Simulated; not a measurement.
# Ti2SiNi3: the cost of one run

Program: an electronic-structure code. Level of theory: DFT PBE, scalar-relativistic, plane waves, PAW. These are calculated values, not measurements.

1 further run of the same task is left out (set aside as unsound or not needed).

## 1. The starting structure

It takes space group P-3m1 (No. 164, trigonal). Conventional cell: a = 4.857 Å, b = 4.857 Å, c = 3.667 Å, α = 90.00°, β = 90.00°, γ = 120.00°. Ti (site symmetry 3m) has 6 Ni at 2.16 to 2.46 Å as nearest neighbours. Si (site symmetry -3m) is surrounded by 6 Ni at 2.43 Å. Ni (site symmetry 2/m) has 4 Ti at 2.16 to 2.46 Å and 4 Ni at 2.43 Å and 2 Si at 2.43 Å as nearest neighbours.

Coordinates:

```xyz
6
Lattice="4.8570 0.0000 0.0000 -2.4285 4.2063 0.0000 0.0000 0.0000 3.6675" Properties=species:S:1:pos:R:3 pbc="T T T"
Ti    0.0000    2.8042    3.4743
Ti    2.4285    1.4021    0.1932
Si    0.0000    0.0000    1.8337
Ni    2.4285    0.0000    1.8337
Ni   -1.2143    2.1031    1.8337
Ni    1.2143    2.1031    1.8337
```

A structure generator made this guess: random cell by space group and Wyckoff sites (P-3m1, No. 164). The dimensions are guesses.

## 2. A first look at the guess

input.yaml

```yaml
crystal:
  lattice:
    - [4.85701221, 0.0, 0.0]
    - [-2.4285061, 4.20629596, 0.0]
    - [0.0, 0.0, 3.6674738]
  atoms:
    - { symbol: Ti, position: [0.33333333, 0.66666667, 0.94732799] }
    - { symbol: Ti, position: [0.66666667, 0.33333333, 0.05267201] }
    - { symbol: Si, position: [0.0, 0.0, 0.5] }
    - { symbol: Ni, position: [0.5, 0.0, 0.5], spin: 2.0 }
    - { symbol: Ni, position: [0.0, 0.5, 0.5], spin: 2.0 }
    - { symbol: Ni, position: [0.5, 0.5, 0.5], spin: 2.0 }
basis:
  ecutwfc: 420
kpoints:
  mp_grid: { grid: [6, 6, 6] }
hamiltonian:
  xc: pbe
scf:
  occupations: { method: gaussian, width: 0.1 }
  lower_state_search: "off"
output:
  forces: true
  stress: true
  eigenvalues: true
  populations: true
magnetization:
  spin_polarized: true
```

Started as:

```console
$ dft run input.yaml --threads 4 --pin off --max-ram 8192MiB --backend cpu --events-out ev --progress --plain --runs-dir out
```

What time and memory should one allow on 4 threads of Intel Xeon at 2.50GHz (Skylake/Cascade Lake), shared host?

About 21 s, with a peak of 0.6 GiB.
